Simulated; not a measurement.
# Zn3SnO: response at fixed volumes

Aim: for Zn3SnO, find the volume at zero pressure and see how it responds at chosen volumes.

Method: DFT PBE+D3(BJ), scalar-relativistic, plane waves, PAW.

### 1 The starting structure

It takes space group Pm-3m (No. 221, cubic). Conventional cell: a = 4.280 Å, b = 4.280 Å, c = 4.280 Å, α = 90.00°, β = 90.00°, γ = 90.00°. Sn (site symmetry m-3m) has 12 Zn at 3.03 Å as nearest neighbours. Around O (site symmetry m-3m) lie 6 Zn at 2.14 Å. Zn (site symmetry 4/mmm) is surrounded by 2 O at 2.14 Å.

As a file:

```xyz
5
Lattice="4.2800 0.0000 0.0000 0.0000 4.2800 0.0000 0.0000 0.0000 4.2800" Properties=species:S:1:pos:R:3 pbc="T T T"
Sn    0.0000    0.0000    0.0000
O     2.1400    2.1400    2.1400
Zn    2.1400    2.1400    0.0000
Zn    2.1400    0.0000    2.1400
Zn    0.0000    2.1400    2.1400
```

This is a trial structure built by rule; it need not be a known or stable form of this composition.

The cell is the ideal cubic antiperovskite prototype; whether it is the stable structure of this composition wasn't checked.

### 2 Seeking zero pressure, try 1

The input, input.yaml:

```yaml
crystal:
  lattice:
    - [4.28, 0.0, 0.0]
    - [0.0, 4.28, 0.0]
    - [0.0, 0.0, 4.28]
  atoms:
    - { symbol: Sn, position: [0.0, 0.0, 0.0] }
    - { symbol: O, position: [0.5, 0.5, 0.5] }
    - { symbol: Zn, position: [0.5, 0.5, 0.0] }
    - { symbol: Zn, position: [0.5, 0.0, 0.5] }
    - { symbol: Zn, position: [0.0, 0.5, 0.5] }
basis:
  ecutwfc: 420
kpoints:
  mp_grid: { grid: [4, 4, 4] }
hamiltonian:
  xc: pbe
  dispersion: d3bj
scf:
  occupations: { method: gaussian, width: 0.05 }
output:
  forces: true
  stress: true
  eigenvalues: true
```

Started as:

```
$ dft run input.yaml --threads 2 --pin off --max-ram 7168MiB --backend cpu --events-out ev --progress --plain --runs-dir out
```

The log of the run, cut to the lines that bear on the results:

```text
[...]
SCF converged after 7 iterations
Free energy (F): -16548.287501 eV
[...]
E sigma→0 (E₀):  -16548.283347 eV
Entropy (-TS):   -0.008309 eV (-1.662 meV/atom)
Fermi energy:    11.194341 eV
[...]
--- Forces (eV/Å), atoms counted from 1 ---
  atom   1  Sn    -0.00000000    -0.00000000    -0.00000000
  atom   2  O      0.00000000    -0.00000000    -0.00000000
  atom   3  Zn     0.00000000     0.00000000     0.00000000
  atom   4  Zn     0.00000000    -0.00000000     0.00000000
  atom   5  Zn     0.00000000     0.00000000     0.00000000
[...]
--- Stress (GPa, compression-positive) ---
        1.134979       0.000000       0.000000
       -0.000000       1.134979       0.000000
        0.000000       0.000000       1.134979
  P = ⅓ Tr σ = 1.1350 GPa (11.350 kbar)
--- Band table (eV; the first three rows and the last of 10) ---
[...]
```

It took 2 s on 2 threads of Intel Xeon Platinum 8488C (Sapphire Rapids), shared host; peak memory 0.42 GiB.

### 3 Seeking zero pressure, try 2

input.yaml, as its differences from that of step 2:

```diff
@@ -2,5 +2,5 @@
   lattice:
-    - [4.28, 0.0, 0.0]
-    - [0.0, 4.28, 0.0]
-    - [0.0, 0.0, 4.28]
+    - [4.2934513214, 0.0, 0.0]
+    - [0.0, 4.2934513214, 0.0]
+    - [0.0, 0.0, 4.2934513214]
   atoms:
```

Started as:

```
$ dft run input.yaml --threads 2 --pin off --max-ram 7168MiB --backend cpu --events-out ev --progress --plain --runs-dir out
```

The log of the run, cut to the lines that bear on the results:

```text
[...]
SCF converged after 7 iterations
Free energy (F): -16548.291027 eV
[...]
E sigma→0 (E₀):  -16548.287371 eV
Entropy (-TS):   -0.007311 eV (-1.462 meV/atom)
Fermi energy:    11.044331 eV
[...]
--- Forces (eV/Å), atoms counted from 1 ---
  atom   1  Sn    -0.00000000     0.00000000    -0.00000000
  atom   2  O      0.00000000     0.00000000     0.00000000
  atom   3  Zn     0.00000000     0.00000000     0.00000000
  atom   4  Zn    -0.00000000    -0.00000000    -0.00000000
  atom   5  Zn     0.00000000     0.00000000     0.00000000
[...]
--- Stress (GPa, compression-positive) ---
        0.364370       0.000000       0.000000
        0.000000       0.364370       0.000000
        0.000000       0.000000       0.364370
  P = ⅓ Tr σ = 0.3644 GPa (3.644 kbar)
--- Band table (eV; the first three rows and the last of 10) ---
[...]
```

Wall time 0.95 s (2 threads of Intel Xeon Platinum 8488C (Sapphire Rapids), shared host); peak memory 0.39 GiB.

Symmetry fixes shape and atoms, so only the volume is sought, on a coarse mesh:

```
try  volume (Å³/atom)  pressure (GPa)
  1            15.681            1.13
  2            15.829            0.36
```

### 4 Single point at 1.000 V0

The input, input.yaml:

```yaml
crystal:
  lattice:
    - [4.2935, 0.0, 0.0]
    - [0.0, 4.2935, 0.0]
    - [0.0, 0.0, 4.2935]
  atoms:
    - { symbol: Sn, position: [0.0, 0.0, 0.0] }
    - { symbol: O, position: [0.5, 0.5, 0.5] }
    - { symbol: Zn, position: [0.5, 0.5, 0.0] }
    - { symbol: Zn, position: [0.5, 0.0, 0.5] }
    - { symbol: Zn, position: [0.0, 0.5, 0.5] }
basis:
  ecutwfc: 420
kpoints:
  mp_grid: { grid: [8, 8, 8] }
hamiltonian:
  xc: pbe
  dispersion: d3bj
scf:
  occupations: { method: fermi_dirac, width: 0.15 }
output:
  forces: true
  stress: true
  eigenvalues: true
  write_density: true
  write_potential: true
  elf: true
  volumetric_format: npy
```

Started as:

```
$ dft run input.yaml --threads 2 --pin off --max-ram 7168MiB --backend cpu --events-out ev --progress --plain --runs-dir out
```

The log of the run, cut to the lines that bear on the results:

```text
Warning: RAYON_NUM_THREADS=2 ignored (pool sized by the plan → 2); use --threads N
band count auto-derived: 35 (N_el = 56.0; filled up to band 28; 34 by the electrons, moments and atoms)
[...]
Pseudopotentials: kind: paw
Pseudopotential: Sn, paw, valence charge 14, recommended cutoff 420 eV (normal), Sn.paw
Pseudopotential: O, paw, valence charge 6, recommended cutoff 420 eV (normal), O.paw
Pseudopotential: Zn, paw, valence charge 12, recommended cutoff 420 eV (normal), Zn.paw
Functional definition: PBE
[...]
Crystal: 5 atoms, lattice volume = 79.147 Å³
Basis set: ecut = 420 eV, 1551 PW (Γ), exchange–correlation on 60×60×60 points (8 copies of the dense FFT grid, shifted against one another)
Bands: 35, of which v1, the nominal top of the filled ones, is band 28 counted from 1 (27 counted from 0)
Symmetry: 48 space group operations
[...]
SCF iter   8: F=-16548.554337 eV  HF=-16548.554337 eV  |F-HF|=8.29e-9  |Δ(HF+E_count)|=   1.93e-8  Δρ=4.43e-6  dr2=1.49e-8  ethr=1.79e-10  ⟨swp⟩=8.4  Hψ=8312  notcnv=0
[...]
SCF converged after 8 iterations
Free energy (F): -16548.554337 eV
[...]
E sigma→0 (E₀):  -16548.478998 eV
Entropy (-TS):   -0.150678 eV (-30.136 meV/atom)
Fermi energy:    10.999918 eV
[...]
--- Forces (eV/Å), atoms counted from 1 ---
  atom   1  Sn    -0.00000000    -0.00000000    -0.00000000
  atom   2  O      0.00000000    -0.00000000     0.00000000
  atom   3  Zn    -0.00000000     0.00000000    -0.00000000
  atom   4  Zn    -0.00000000    -0.00000000    -0.00000000
  atom   5  Zn     0.00000000    -0.00000000    -0.00000000
[...]
--- Stress (GPa, compression-positive) ---
       -0.315355      -0.000000       0.000000
        0.000000      -0.315355       0.000000
        0.000000       0.000000      -0.315355
  P = ⅓ Tr σ = -0.3154 GPa (-3.154 kbar)
--- Band table (eV; the first three rows and the last of 35) ---
[...]
```

Wall time 4.3 s (2 threads of Intel Xeon Platinum 8488C (Sapphire Rapids), shared host); peak memory 0.48 GiB.

Density in a lattice plane of the grid's cell (edges 4.29 and 4.29 Å, at 0.500 of the third edge), which holds O and Zn.

Ten even steps from ' ' (0.08 e/Å³) to '@' (46.06 e/Å³):
```
                    ..==**==..                  
                      ......                    
                                                
                                                
                                                
                                                
                                                
....                                          ..
**==..                ......                ..==
@@**::              ..........              ::**
**==..                ......                ..==
....                                          ..
                                                
                                                
                                                
                                                
                                                
                      ......                    
                    ..==**==..                  
                    ::**@@**::                  
```
Columns run along the first of these edges and rows up along the second, over one cell in 24 and 20 even steps from the bottom left corner. Atoms in the plane (fractional): O at (0.50, 0.50), Zn at (0.50, 0.00), Zn at (0.00, 0.50).

ELF in the same plane.

Ten even steps from ' ' (0.00) to '@' (0.80):
```
::::::::::::::::..              ..::::::::::::::
::::::::::::::::::..          ..::::::::::::::::
::::::::::::::......................::::::::::::
::::::::::::..........................::::::::::
::::::::..........::::::::::::::..........::::::
::::::::......::--==++******++==--::......::::::
......::......--++##@@@@@@@@@@##++--......::....
      ......::==##@@@@@@@@@@@@@@##==::......    
        ....::++%%@@@@##**##@@@@%%++::....      
        ....::++@@@@%%++--++%%@@@@++::....      
        ....::++%%@@@@##**##@@@@%%++::....      
      ......::==##@@@@@@@@@@@@@@##==::......    
......::......--++##@@@@@@@@@@##++--......::....
::::::::......::--==++******++==--::......::::::
::::::::..........::::::::::::::..........::::::
::::::::::::..........................::::::::::
::::::::::::::......................::::::::::::
::::::::::::::::::..          ..::::::::::::::::
::::::::::::::::..              ..::::::::::::::
::::::::::::::::..              ..::::::::::::::
```
Columns run along the first of these edges and rows up along the second, over one cell in 24 and 20 even steps from the bottom left corner. Atoms in the plane (fractional): O at (0.50, 0.50), Zn at (0.50, 0.00), Zn at (0.00, 0.50).

Both are smooth fields of the valence electrons: close to the nuclei they are not physical.

Maxima of ELF outside the ion cores: 0.82 in the shell around O, 0.6 Å from O.

### 5 Variant: mixing.algorithm msr1, mixing.beta 0.3, mixing.ndim 16

input.yaml, as its differences from that of step 4:

```diff
@@ -20,9 +20,6 @@
   occupations: { method: fermi_dirac, width: 0.15 }
+  mixing: { algorithm: msr1, beta: 0.3, ndim: 16 }
 output:
   forces: true
+  eigenvalues: true
   stress: true
-  eigenvalues: true
-  write_density: true
-  write_potential: true
-  elf: true
-  volumetric_format: npy
```

Started as:

```
$ dft run input.yaml --threads 2 --pin off --max-ram 7168MiB --backend cpu --events-out ev --progress --plain --runs-dir out
```

The log of the run, cut to the lines that bear on the results:

```text
Warning: RAYON_NUM_THREADS=2 ignored (pool sized by the plan → 2); use --threads N
band count auto-derived: 35 (N_el = 56.0; filled up to band 28; 34 by the electrons, moments and atoms)
[...]
[... 5 set-up lines as earlier in the session ...]
[...]
Crystal: 5 atoms, lattice volume = 79.147 Å³
Basis set: ecut = 420 eV, 1551 PW (Γ), exchange–correlation on 60×60×60 points (8 copies of the dense FFT grid, shifted against one another)
Bands: 35, of which v1, the nominal top of the filled ones, is band 28 counted from 1 (27 counted from 0)
[... 1 set-up line as earlier in the session ...]
[...]
SCF iter   9: F=-16548.554337 eV  HF=-16548.554337 eV  |F-HF|=5.44e-8  |Δ(HF+E_count)|=   1.33e-7  Δρ=7.24e-6  dr2=5.00e-8  ethr=1.79e-10  ⟨swp⟩=5.1  Hψ=4559  notcnv=0
[...]
SCF converged after 9 iterations
Free energy (F): -16548.554337 eV
[...]
E sigma→0 (E₀):  -16548.478996 eV
Entropy (-TS):   -0.150681 eV (-30.136 meV/atom)
Fermi energy:    10.999935 eV
[...]
--- Forces (eV/Å), atoms counted from 1 ---
  atom   1  Sn    -0.00000000    -0.00000000    -0.00000000
  atom   2  O      0.00000000    -0.00000000     0.00000000
  atom   3  Zn     0.00000000    -0.00000000    -0.00000000
  atom   4  Zn     0.00000000    -0.00000000    -0.00000000
  atom   5  Zn     0.00000000    -0.00000000    -0.00000000
[...]
--- Stress (GPa, compression-positive) ---
       -0.315283       0.000000       0.000000
        0.000000      -0.315283       0.000000
        0.000000       0.000000      -0.315283
  P = ⅓ Tr σ = -0.3153 GPa (-3.153 kbar)
--- Band table (eV; the first three rows and the last of 35) ---
[...]
```

It took 2.4 s on 2 threads of Intel Xeon Platinum 8488C (Sapphire Rapids), shared host; peak memory 0.46 GiB.

```
    run     ending  energy change  pressure (GPa)  gap (eV)  force (eV/Å)  cycles   time
 step 4  converged              0            -0.3      0.00          0.00       8  4.3 s
variant  converged   0.0 meV/atom            -0.3      0.00          0.00       9  2.4 s
```

The changed mixing doesn't alter the result here (within 0.5 meV/atom).

[end of part 1 of 2]
